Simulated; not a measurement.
# LiSe3: one candidate structure, part 2 of 4

Where does LiSe3 go from the start given, A15 type (Pm-3n, No. 223)?

DFT PBE, scalar-relativistic, plane waves, PAW.

## (4) The relaxation

Input file input.yaml:

```yaml
crystal:
  lattice:
    - [5.4115160878, 0.0, 0.0]
    - [0.0, 5.4115160878, 0.0]
    - [0.0, 0.0, 5.4115160878]
  atoms:
    - { symbol: Li, position: [0.0, 0.0, 0.0] }
    - { symbol: Li, position: [0.5, 0.5, 0.5] }
    - { symbol: Se, position: [0.0, 0.5, 0.25] }
    - { symbol: Se, position: [0.0, 0.5, 0.75] }
    - { symbol: Se, position: [0.25, 0.0, 0.5] }
    - { symbol: Se, position: [0.75, 0.0, 0.5] }
    - { symbol: Se, position: [0.5, 0.75, 0.0] }
    - { symbol: Se, position: [0.5, 0.25, 0.0] }
basis:
  ecutwfc: 420
kpoints:
  mp_grid: { grid: [8, 8, 8] }
hamiltonian:
  xc: pbe
scf:
  occupations: { method: gaussian, width: 0.1 }
output:
  forces: true
  stress: true
  eigenvalues: true
relax:
  adjacent_minimum: "off"
  f_tol: 0.01
  max_steps: 80
  cell: { stress_tol: 0.05 }
```

Launch:

```bash
> dft run input.yaml --threads 1 --pin off --max-ram 2560MiB --backend cpu --events-out ev --progress --plain --runs-dir out
```

The log of the run:

```text
Warning: RAYON_NUM_THREADS=1 ignored (pool sized by the plan → 1); use --threads N
Engine: dft, x86_64-unknown-linux-gnu
Pseudopotentials: kind: paw
Pseudopotential: Li, paw, valence charge 3, recommended cutoff 420 eV (normal), Li.paw
Pseudopotential: Se, paw, valence charge 16, recommended cutoff 420 eV (normal), Se.paw
Functional definition: PBE
  parameter kappa = 0.804
  parameter beta = 0.06672455060314922
  exchange = pbe_x(kappa = kappa, mu = beta*pi^2/3)
  correlation = pbe_c(beta = beta)
Crystal: 8 atoms, lattice volume = 158.474 Å³
Basis set: ecut = 420 eV, 3071 PW (Γ), exchange–correlation on 80×80×80 points (8 copies of the dense FFT grid, shifted against one another)
Bands: 62, of which v1, the nominal top of the filled ones, is band 51 counted from 1 (50 counted from 0)
Symmetry: 48 space group operations
Space group: Pm-3n (ITA 223), of the structure as read, at distance tolerance 5.4e-5 Å
k-points: 35 of 512
Non-local potential: Li, projectors of the file, l = 0: 3, l = 1: 2, l = 2: 1
Non-local potential: Se, projectors of the file, l = 0: 2, l = 1: 2, l = 2: 3, l = 3: 1
PAW form: soft (Blöchl's): semilocal exchange-correlation on the pseudo side does not see the compensation charge
PAW one-centre angular grid: Li, 110 points (default); XC on 64 Gauss nodes
PAW one-centre angular grid: Se, 590 points (default); XC on 64 Gauss nodes
Initial density: superposition of atomic densities (neutral atoms: chi_scale 0, normalization atom), corrected by the library's trained network
Initial wavefunctions: pseudopotential atomic-orbital guess
Functional: x = pbe(κ = 0.804, μ = 0.2195149727645171), c = pbe(β = 0.06672455060314922)
SCF iter   1: F=—  HF=-33223.620231 eV  |F-HF|=—  |Δ(HF+E_count)|=         —  Δρ=3.22e-3  dr2=1.32e-2  ethr=1.77e-3  ⟨swp⟩=6.0  Hψ=7756  notcnv=0  defer=50
preconditioner: auto → Kerker (q_TF=auto, 2.535 Å⁻¹)  [metal: Δε(μ)=0.017 eV  Ē_g=9.744 eV  σ=0.100 eV  W_gap=0.10  n_scr=32 (ndim 8)  ℏωp=18.2 eV  f_vac=0.000  D(μ)=8.30/eV (n_scr^D=80)]
SCF iter   2: F=—  HF=-33223.616809 eV  |F-HF|=—  |Δ(HF+E_count)|=   3.42e-3  Δρ=1.79e-3  dr2=4.13e-3  ethr=1.29e-5  ⟨swp⟩=2.3  Hψ=3692  notcnv=0  defer=65
SCF iter   3: F=—  HF=-33223.616290 eV  |F-HF|=—  |Δ(HF+E_count)|=   5.19e-4  Δρ=3.06e-4  dr2=1.40e-4  ethr=4.04e-6  ⟨swp⟩=2.6  Hψ=3803  notcnv=0  defer=65
SCF iter   4: F=—  HF=-33223.616114 eV  |F-HF|=—  |Δ(HF+E_count)|=   1.76e-4  Δρ=1.66e-4  dr2=3.15e-5  ethr=1.38e-7  ⟨swp⟩=2.0  Hψ=3851  notcnv=0  defer=65
SCF iter   5: F=—  HF=-33223.616259 eV  |F-HF|=—  |Δ(HF+E_count)|=   1.46e-4  Δρ=5.84e-5  dr2=4.63e-6  ethr=3.09e-8  ⟨swp⟩=2.0  Hψ=3857  notcnv=0  defer=65
SCF iter   6: F=—  HF=-33223.616253 eV  |F-HF|=—  |Δ(HF+E_count)|=   6.86e-6  Δρ=1.93e-5  dr2=7.31e-7  ethr=4.54e-9  ⟨swp⟩=2.0  Hψ=3850  notcnv=0  defer=65
SCF iter   7: F=-33223.616252 eV  HF=-33223.616252 eV  |F-HF|=1.34e-7  |Δ(HF+E_count)|=   6.05e-7  Δρ=6.09e-6  dr2=9.96e-8  ethr=9.80e-11  ⟨swp⟩=7.9  Hψ=11183  notcnv=0
SCF 1 converged in 7 iterations: F = -33223.616252 eV  dr2 = 9.96e-8
relax step   1: F+E_penalty+E_count = -33223.61625180 eV  Δ(F+E_penalty+E_count) = +0.000e0 eV  max|allowed force component| = 1.041e-17 eV/Å  Δτ_max = 0.0000 Å  P = +0.494 GPa  Ω = 158.474 Å³  (7 SCF iters, dr2 threshold 1.00e-7 eV, accepted)
Crystal: 8 atoms, lattice volume = 161.157 Å³
Basis set: ecut = 420 eV, 3119 PW (Γ), exchange–correlation on 80×80×80 points (8 copies of the dense FFT grid, shifted against one another)
Initial density: handed on by an earlier stage of this run
Initial wavefunctions: those handed on with the density
iter 1 solved again at ethr=4.83e-7 eV; its pass at ethr=3.10e-3 eV (dr2=4.93e-4 eV) is discarded
SCF iter   1: F=—  HF=-33223.617128 eV  |F-HF|=—  |Δ(HF+E_count)|=         —  Δρ=3.55e-4  dr2=3.93e-4  ethr=4.83e-7  ⟨swp⟩=2.9  Hψ=9507  notcnv=0
preconditioner: auto → Kerker (q_TF=auto, 2.528 Å⁻¹)  [metal: Δε(μ)=0.008 eV  Ē_g=9.670 eV  σ=0.100 eV  W_gap=0.04  n_scr=32 (ndim 8)  ℏωp=18.0 eV  f_vac=0.000  D(μ)=8.68/eV (n_scr^D=80)]
SCF iter   2: F=—  HF=-33223.617156 eV  |F-HF|=—  |Δ(HF+E_count)|=   2.80e-5  Δρ=2.49e-4  dr2=2.28e-4  ethr=3.85e-7  ⟨swp⟩=1.0  Hψ=2170  notcnv=0
SCF iter   3: F=—  HF=-33223.617075 eV  |F-HF|=—  |Δ(HF+E_count)|=   8.06e-5  Δρ=7.33e-5  dr2=2.23e-5  ethr=2.24e-7  ⟨swp⟩=2.0  Hψ=2506  notcnv=0
SCF iter   4: F=—  HF=-33223.617066 eV  |F-HF|=—  |Δ(HF+E_count)|=   9.01e-6  Δρ=4.84e-5  dr2=4.97e-6  ethr=2.19e-8  ⟨swp⟩=2.0  Hψ=3966  notcnv=0
iter 5 did not close the SCF: its close was put off for the readings that it lacked (scf_convergence_deferred on its scf_iter line)
SCF iter   5: F=-33223.617066 eV  HF=-33223.617066 eV  |F-HF|=1.14e-8  |Δ(HF+E_count)|=   4.55e-7  Δρ=1.04e-5  dr2=2.90e-7  ethr=4.87e-9  ⟨swp⟩=2.0  Hψ=2916  notcnv=0
SCF iter   6: F=-33223.617066 eV  HF=-33223.617066 eV  |F-HF|=1.40e-9  |Δ(HF+E_count)|=   2.17e-8  Δρ=3.56e-6  dr2=2.42e-8  ethr=2.85e-10  ⟨swp⟩=3.3  Hψ=7553  notcnv=0
SCF 2 converged in 6 iterations: F = -33223.617066 eV  dr2 = 2.42e-8
relax step   2: F+E_penalty+E_count = -33223.61706559 eV  Δ(F+E_penalty+E_count) = -8.138e-4 eV  max|allowed force component| = 1.807e-17 eV/Å  Δτ_max = 0.0000 Å  P = -0.365 GPa  Ω = 161.157 Å³  energy of the carried Pulay correction = -1.558e-4 eV  (6 SCF iters, dr2 threshold 6.11e-7 eV, accepted)
Crystal: 8 atoms, lattice volume = 160.006 Å³
iter 1 solved again at ethr=7.84e-8 eV; its pass at ethr=3.10e-3 eV (dr2=8.00e-5 eV) is discarded
SCF iter   1: F=—  HF=-33223.618383 eV  |F-HF|=—  |Δ(HF+E_count)|=         —  Δρ=1.50e-4  dr2=6.89e-5  ethr=7.84e-8  ⟨swp⟩=2.9  Hψ=9554  notcnv=0
preconditioner: auto → Kerker (q_TF=auto, 2.531 Å⁻¹)  [metal: Δε(μ)=0.013 eV  Ē_g=9.697 eV  σ=0.100 eV  W_gap=0.08  n_scr=32 (ndim 8)  ℏωp=18.1 eV  f_vac=0.000  D(μ)=8.54/eV (n_scr^D=80)]
SCF iter   2: F=—  HF=-33223.618490 eV  |F-HF|=—  |Δ(HF+E_count)|=   1.08e-4  Δρ=1.05e-4  dr2=3.99e-5  ethr=6.75e-8  ⟨swp⟩=1.0  Hψ=2170  notcnv=0
SCF iter   3: F=—  HF=-33223.618477 eV  |F-HF|=—  |Δ(HF+E_count)|=   1.36e-5  Δρ=3.22e-5  dr2=4.12e-6  ethr=3.91e-8  ⟨swp⟩=2.4  Hψ=3096  notcnv=0
SCF iter   4: F=—  HF=-33223.618475 eV  |F-HF|=—  |Δ(HF+E_count)|=   2.27e-6  Δρ=2.10e-5  dr2=9.45e-7  ethr=4.04e-9  ⟨swp⟩=2.0  Hψ=3970  notcnv=0
iter 5 did not close the SCF: its close was put off for the readings that it lacked (scf_convergence_deferred on its scf_iter line)
SCF iter   5: F=-33223.618474 eV  HF=-33223.618474 eV  |F-HF|=9.04e-9  |Δ(HF+E_count)|=   8.41e-8  Δρ=4.91e-6  dr2=6.31e-8  ethr=9.26e-10  ⟨swp⟩=2.0  Hψ=2883  notcnv=0
SCF iter   6: F=-33223.618474 eV  HF=-33223.618474 eV  |F-HF|=1.04e-9  |Δ(HF+E_count)|=   5.04e-9  Δρ=1.49e-6  dr2=4.02e-9  ethr=6.19e-11  ⟨swp⟩=2.1  Hψ=6559  notcnv=0
SCF 3 converged in 6 iterations: F = -33223.618474 eV  dr2 = 4.02e-9
relax step   3: F+E_penalty+E_count = -33223.61847444 eV  Δ(F+E_penalty+E_count) = -1.409e-3 eV  max|allowed force component| = 4.286e-17 eV/Å  Δτ_max = 0.0000 Å  P = -0.006 GPa  Ω = 160.006 Å³  energy of the carried Pulay correction = -8.951e-5 eV  (6 SCF iters, dr2 threshold 3.33e-7 eV, accepted)
Initial wavefunctions: pseudopotential atomic-orbital guess (no wavefunctions were taken with the density)
iter 1 solved again at ethr=5.41e-8 eV; its pass at ethr=3.10e-3 eV (dr2=5.52e-5 eV) is discarded
SCF iter   1: F=—  HF=-33223.618201 eV  |F-HF|=—  |Δ(HF+E_count)|=         —  Δρ=1.23e-4  dr2=5.08e-7  ethr=5.41e-8  ⟨swp⟩=2.9  Hψ=13475  notcnv=0
preconditioner: auto → Kerker (q_TF=auto, 2.531 Å⁻¹)  [metal: Δε(μ)=0.013 eV  Ē_g=9.699 eV  σ=0.100 eV  W_gap=0.07  n_scr=32 (ndim 8)  ℏωp=18.1 eV  f_vac=0.000  D(μ)=8.54/eV (n_scr^D=80)]
SCF iter   2: F=—  HF=-33223.618509 eV  |F-HF|=—  |Δ(HF+E_count)|=   3.08e-4  Δρ=6.26e-5  dr2=1.34e-7  ethr=4.99e-10  ⟨swp⟩=2.0  Hψ=3144  notcnv=0
SCF iter   3: F=—  HF=-33223.618574 eV  |F-HF|=—  |Δ(HF+E_count)|=   6.50e-5  Δρ=2.82e-6  dr2=8.64e-10  ethr=1.31e-10  ⟨swp⟩=2.0  Hψ=2906  notcnv=0
SCF iter   4: F=—  HF=-33223.618574 eV  |F-HF|=—  |Δ(HF+E_count)|=   1.21e-7  Δρ=5.75e-7  dr2=3.59e-10  ethr=1.00e-12  ⟨swp⟩=2.0  Hψ=3975  notcnv=0
iter 5 did not close the SCF: its close was put off for the readings that it lacked (scf_convergence_deferred on its scf_iter line)
SCF iter   5: F=-33223.618574 eV  HF=-33223.618574 eV  |F-HF|=0.00e0  |Δ(HF+E_count)|=  6.62e-10  Δρ=1.41e-7  dr2=3.20e-11  ethr=1.00e-12  ⟨swp⟩=2.0  Hψ=2853  notcnv=0
SCF iter   6: F=-33223.618574 eV  HF=-33223.618574 eV  |F-HF|=2.18e-11  |Δ(HF+E_count)|=    0.00e0  Δρ=6.00e-8  dr2=7.07e-12  ethr=1.00e-12  ⟨swp⟩=3.1  Hψ=7450  notcnv=0
SCF 4 converged in 6 iterations: F = -33223.618574 eV  dr2 = 7.07e-12
relax step   4: F+E_penalty+E_count = -33223.61857421 eV  Δ(F+E_penalty+E_count) = -9.977e-5 eV  max|allowed force component| = 2.609e-17 eV/Å  Δτ_max = 0.0000 Å  P = -0.007 GPa  Ω = 160.006 Å³  stress off target by 6.66e-3 GPa  SCF on the basis re-selected at this cell (its energy is not comparable with the rows above)  (6 SCF iters)
basis re-selected at this cell: Δ(F+E_penalty+E_count) = -9.977e-5 eV, ΔP = -0.000 GPa vs the last step (what re-selecting the basis moved, of the pressure what is left beyond the Pulay correction that the steps carried, after the strain that the cell walked since its last selection, with what the two solves' SCF thresholds leave and, on support functions, any second-order correction that the steps lacked; it is no measure of the basis error at this ecutwfc). This SCF's stress stands 6.66e-3 GPa from its target on what of the cell is left free (relax.cell.stress_tol is 5.00e-2 GPa) and its largest allowed force component is 2.61e-17 eV/Å (relax.f_tol is 1.00e-2 eV/Å): within both
SCF converged after 6 iterations
Free energy (F): -33223.618574 eV
Harris-Foulkes:  -33223.618574 eV  (|F-HF|=2.18e-11)
Internal energy: -33223.575870 eV  (E = F + TS)
E sigma→0 (E₀):  -33223.597222 eV
Entropy (-TS):   -0.042704 eV (-5.338 meV/atom)
Fermi energy:    8.469423 eV
--- Per-component energies (eV) ---
  E_band       = -2427.648574
  E_kinetic    = 745.183753
  E_local      = -14296.536360  (includes V_loc(G=0)·N_el)
  E_nonlocal   = -3633.609052
  E_hartree    = 7045.127192
  E_xc         = -642.907285
  E_vxc        = -611.781790  (∫ρ·V_xc dr)
  E_paw        = -11514.125867  (= ΣΔE_a)
  E_vpaw       = 1278.843961  (= ΣTr[D̂ρ^β])
  E_aug_tail   = -0.003348  (compensation charges beyond the density's cutoff)
  E_ewald      = -10926.704904
  E_smearing   = -0.042704  (= −TS)
  E_closure    = -0.000000  (closes the sum)
  Σ components = -33223.618574   (vs F -33223.618574, Δ=0.00e0)
--- Forces (eV/Å), atoms counted from 1 ---
  atom   1  Li     0.00000000     0.00000000    -0.00000000
  atom   2  Li    -0.00000000    -0.00000000    -0.00000000
  atom   3  Se     0.00000000     0.00000000    -0.00000000
  atom   4  Se    -0.00000000    -0.00000000    -0.00000000
  atom   5  Se     0.00000000     0.00000000     0.00000000
  atom   6  Se    -0.00000000    -0.00000000    -0.00000000
  atom   7  Se     0.00000000     0.00000000     0.00000000
  atom   8  Se    -0.00000000    -0.00000000    -0.00000000
  max |Σ_I F_I| component: 1.33e-17 eV/Å
--- Stress (GPa, compression-positive) ---
       -0.006657       0.000000       0.000000
        0.000000      -0.006657      -0.000000
        0.000000      -0.000000      -0.006657
  P = ⅓ Tr σ = -0.0067 GPa (-0.067 kbar)
--- Band table (eV; the first three rows and the last of 35) ---
  k-point 0: bands = ["-39.6382", "-39.6375", "-39.6375", "-39.5986", "-39.5986", "-39.5986", "-39.5869", "-39.5869", "-39.5869", "-39.5842", "-39.5842", "-39.5842", "-39.5751", "-39.5751", "-39.5751", "-39.5748", "-39.5748", "-39.5748", "-39.4704", "-39.4704", "-39.4703", "-39.4696", "-39.4692", "-39.4692", "-39.4692", "-39.4685", "-39.4685", "-39.4685", "-39.4662", "-39.4662", "-37.9841", "-37.9840", "-6.6694", "-4.8321", "-4.8321", "-2.8366", "-2.8366", "-2.8366", "2.8361", "2.8361", "3.5325", "3.7404", "3.7404", "3.7404", "6.5924", "6.5924", "6.5924", "7.2923", "7.2923", "7.2923", "8.6339", "8.6339", "8.6339", "12.3895", "12.3895", "12.3895", "12.5656", "12.9142", "13.8009", "13.8009", "13.8009", "15.3749"]
  k-point 1: bands = ["-39.6380", "-39.6376", "-39.6362", "-39.6001", "-39.5986", "-39.5986", "-39.5868", "-39.5867", "-39.5867", "-39.5843", "-39.5841", "-39.5841", "-39.5754", "-39.5754", "-39.5751", "-39.5749", "-39.5749", "-39.5748", "-39.4704", "-39.4704", "-39.4702", "-39.4696", "-39.4693", "-39.4693", "-39.4692", "-39.4685", "-39.4684", "-39.4684", "-39.4663", "-39.4663", "-37.9841", "-37.9840", "-6.6155", "-4.9258", "-4.7797", "-2.9608", "-2.8305", "-2.8305", "2.8208", "2.8215", "3.6324", "3.7119", "3.7119", "4.1056", "6.3518", "6.3518", "6.6490", "7.2019", "7.6806", "7.6806", "8.4916", "8.4916", "8.5194", "11.7223", "12.3959", "12.3959", "12.6071", "12.7677", "14.0636", "14.0636", "14.2977", "14.9101"]
  k-point 2: bands = ["-39.6379", "-39.6376", "-39.6320", "-39.6043", "-39.5986", "-39.5986", "-39.5865", "-39.5863", "-39.5863", "-39.5846", "-39.5834", "-39.5834", "-39.5765", "-39.5765", "-39.5751", "-39.5749", "-39.5749", "-39.5749", "-39.4704", "-39.4704", "-39.4699", "-39.4696", "-39.4695", "-39.4695", "-39.4693", "-39.4686", "-39.4682", "-39.4682", "-39.4664", "-39.4663", "-37.9841", "-37.9840", "-6.4572", "-5.1779", "-4.6247", "-3.2728", "-2.8154", "-2.8154", "2.7348", "2.7800", "3.6364", "3.6364", "4.2710", "4.7959", "6.1136", "6.1136", "6.8161", "6.9400", "8.0880", "8.0880", "8.2207", "8.3882", "8.3882", "10.2733", "12.2767", "12.4069", "12.4069", "13.3324", "13.9784", "14.7119", "14.7119", "15.1659"]
  k-point 34: bands = ["-39.6182", "-39.6182", "-39.6182", "-39.6182", "-39.6182", "-39.6182", "-39.5808", "-39.5808", "-39.5808", "-39.5808", "-39.5803", "-39.5803", "-39.5803", "-39.5803", "-39.5803", "-39.5803", "-39.5794", "-39.5794", "-39.4700", "-39.4700", "-39.4700", "-39.4700", "-39.4700", "-39.4700", "-39.4677", "-39.4677", "-39.4677", "-39.4677", "-39.4677", "-39.4677", "-37.9840", "-37.9840", "-4.5306", "-4.5306", "-4.5306", "-4.5306", "-4.5306", "-4.5306", "3.4087", "3.4087", "6.0408", "6.0408", "6.0408", "6.0408", "6.0408", "6.0408", "7.7350", "7.7350", "7.7350", "7.7350", "7.7350", "7.7350", "8.0892", "8.0892", "8.0892", "8.0892", "14.2736", "14.2736", "14.2736", "14.2736", "14.2736", "14.2736"]
--- Relaxed structure (3 steps of the walk, 3 accepted, 1 SCFs on fresh bases) ---
  F+E_penalty+E_count = -33223.61857421 eV   max|allowed force component| = 2.609e-17 eV/Å   (the final SCF, on the basis selected at the relaxed cell)
  cell:  # Å, volume = 160.0061 Å³
    - [5.428904125845295, -3.530871564709932e-34, 4.49383653690355e-34]
    - [1.6049416203226966e-34, 5.428904125845295, 2.5679065925163143e-34]
    - [-1.2839532962581572e-34, 2.5679065925163143e-34, 5.428904125845295]
  atoms:
    - { symbol: Li, position: [2.573053870860982e-35, -5.736948567538758e-35, 4.912088434241586e-36] }
    - { symbol: Li, position: [0.49999999999999994, 0.49999999999999994, 0.49999999999999994] }
    - { symbol: Se, position: [-5.406772811935255e-35, 0.49999999999999994, 0.24999999999999997] }
    - { symbol: Se, position: [-6.472603321251826e-35, 0.49999999999999994, 0.7500000000000001] }
    - { symbol: Se, position: [0.24999999999999997, -2.5023846740475913e-36, 0.49999999999999994] }
    - { symbol: Se, position: [0.7500000000000001, 2.715550775910916e-35, 0.49999999999999994] }
    - { symbol: Se, position: [0.49999999999999994, 0.7500000000000001, -6.951068539021115e-36] }
    - { symbol: Se, position: [0.49999999999999994, 0.24999999999999997, -1.1399752403994629e-35] }
```

Run time: 45 s. Hardware: 1 thread of Intel Xeon 6975P-C (Granite Rapids), shared host; peak memory 0.6 GiB.

The steps of the relaxation:

```csv
step,energy from step 1 (eV/cell),largest force component (eV/Å),pressure (GPa),volume (Å³)
1,0.0000,0.0000,0.49,158.47
2,-0.0008,0.0000,-0.37,161.16
3,-0.0022,0.0000,-0.01,160.01
4,-0.0023,0.0000,-0.01,160.01
```

Step 1 is the start. Step 4 repeats the geometry before it on a plane-wave basis chosen anew for that cell, so its energy need not be comparable with the rows above.

|  | before | after | change |
| --- | --- | --- | --- |
| a (Å) | 5.412 | 5.429 | +0.3 % |
| b (Å) | 5.412 | 5.429 | +0.3 % |
| c (Å) | 5.412 | 5.429 | +0.3 % |
| volume (Å³/atom) | 19.81 | 20.00 | +1.0 % |
| shortest distance (Å) | 2.706 | 2.714 | +0.3 % |
| space group (0.01 Å) | Pm-3n | Pm-3n | same |

Forces and stress were held to the start's 48 operations: a distortion of lower symmetry was not tested.

## (5) Variant: mp_grid.grid [6, 6, 6], dispersion d3bjatm, accuracy high, ecutwfc left out

Input file input.yaml:

```yaml
crystal:
  lattice:
    - [5.4289041258, 0.0, 0.0]
    - [0.0, 5.4289041258, 0.0]
    - [0.0, 0.0, 5.4289041258]
  atoms:
    - { symbol: Li, position: [0.0, 0.0, 0.0] }
    - { symbol: Li, position: [0.5, 0.5, 0.5] }
    - { symbol: Se, position: [0.0, 0.5, 0.25] }
    - { symbol: Se, position: [0.0, 0.5, 0.75] }
    - { symbol: Se, position: [0.25, 0.0, 0.5] }
    - { symbol: Se, position: [0.75, 0.0, 0.5] }
    - { symbol: Se, position: [0.5, 0.75, 0.0] }
    - { symbol: Se, position: [0.5, 0.25, 0.0] }
kpoints:
  mp_grid: { grid: [6, 6, 6] }
hamiltonian:
  xc: pbe
  dispersion: d3bjatm
scf:
  occupations: { method: gaussian, width: 0.1 }
output:
  forces: true
  eigenvalues: true
  stress: true
accuracy: high
```

Launch:

```bash
> dft run input.yaml --threads 1 --pin off --max-ram 2560MiB --backend cpu --events-out ev --progress --plain --runs-dir out
```

The log of the run (excerpt; [...] marks lines left out):

```text
Warning: RAYON_NUM_THREADS=1 ignored (pool sized by the plan → 1); use --threads N
[...]
[... 4 set-up lines as earlier in the session ...]
[...]
Crystal: 8 atoms, lattice volume = 160.006 Å³
[...]
  atom   5  Se     0.00000000    -0.00000000     0.00000000
  atom   6  Se    -0.00000000     0.00000000     0.00000000
  atom   7  Se     0.00000000    -0.00000000     0.00000000
  atom   8  Se    -0.00000000     0.00000000     0.00000000
[...]
--- Stress (GPa, compression-positive) ---
       -2.562893       0.000000       0.000000
        0.000000      -2.562893       0.000000
       -0.000000       0.000000      -2.562893
  P = ⅓ Tr σ = -2.5629 GPa (-25.629 kbar)
--- Band table (eV; the first three rows and the last of 20) ---
[...]
```

Wall time 7.5 s (1 thread of Intel Xeon 6975P-C (Granite Rapids), shared host); peak memory 0.53 GiB.

| run | ending | energy change | pressure (GPa) | gap (eV) | force (eV/Å) | cycles | time |
| --- | --- | --- | --- | --- | --- | --- | --- |
| step 4 | converged | 0 | 0.0 | 0.00 | 0.00 | - | 45 s |
| variant | converged | -339.7 meV/atom (offset of the dispersion model) | -2.6 | 0.00 | 0.00 | 10 | 7.5 s |

Changing the k-point mesh, dispersion term and accuracy level moves the energy by -339.7 meV/atom, and the pressure goes from 0.0 to -2.6 GPa.

## (6) Reference for the rattle test

Input file input.yaml:

```yaml
crystal:
  lattice:
    - [5.4289041258, 0.0, 0.0]
    - [0.0, 5.4289041258, 0.0]
    - [0.0, 0.0, 5.4289041258]
  atoms:
    - { symbol: Li, position: [0.0, 1.0, 0.0] }
    - { symbol: Li, position: [0.5, 0.5, 0.5] }
    - { symbol: Se, position: [0.0, 0.5, 0.25] }
    - { symbol: Se, position: [0.0, 0.5, 0.75] }
    - { symbol: Se, position: [0.25, 1.0, 0.5] }
    - { symbol: Se, position: [0.75, 0.0, 0.5] }
    - { symbol: Se, position: [0.5, 0.75, 0.0] }
    - { symbol: Se, position: [0.5, 0.25, 0.0] }
basis:
  ecutwfc: 420
kpoints:
  mp_grid: { grid: [4, 4, 4] }
hamiltonian:
  xc: pbe
scf:
  occupations: { method: gaussian, width: 0.1 }
output:
  forces: true
  stress: true
  eigenvalues: true
```

Launch:

```bash
> dft run input.yaml --threads 1 --pin off --max-ram 2560MiB --backend cpu --events-out ev --progress --plain --runs-dir out
```

The log of the run (excerpt; [...] marks lines left out):

```text
[...]
SCF converged after 8 iterations
Free energy (F): -33223.925432 eV
[...]
E sigma→0 (E₀):  -33223.910290 eV
Entropy (-TS):   -0.030283 eV (-3.785 meV/atom)
Fermi energy:    8.366513 eV
[...]
--- Forces (eV/Å), atoms counted from 1 ---
  atom   1  Li     0.00000000    -0.00000000     0.00000000
  atom   2  Li     0.00000000     0.00000000     0.00000000
  atom   3  Se    -0.00000000     0.00000000    -0.00000000
[...]
  atom   5  Se    -0.00000000     0.00000000     0.00000000
  atom   6  Se     0.00000000    -0.00000000     0.00000000
  atom   7  Se    -0.00000000    -0.00000000     0.00000000
  atom   8  Se     0.00000000     0.00000000     0.00000000
[...]
--- Stress (GPa, compression-positive) ---
       -0.250162       0.000000       0.000000
       -0.000000      -0.250162       0.000000
        0.000000       0.000000      -0.250162
  P = ⅓ Tr σ = -0.2502 GPa (-2.502 kbar)
--- Band table (eV; the first three rows and the last of 10) ---
[...]
```

It took 3.2 s on 1 thread of Intel Xeon 6975P-C (Granite Rapids), shared host; peak memory 0.47 GiB.

(Continued in part 3 of 4.)
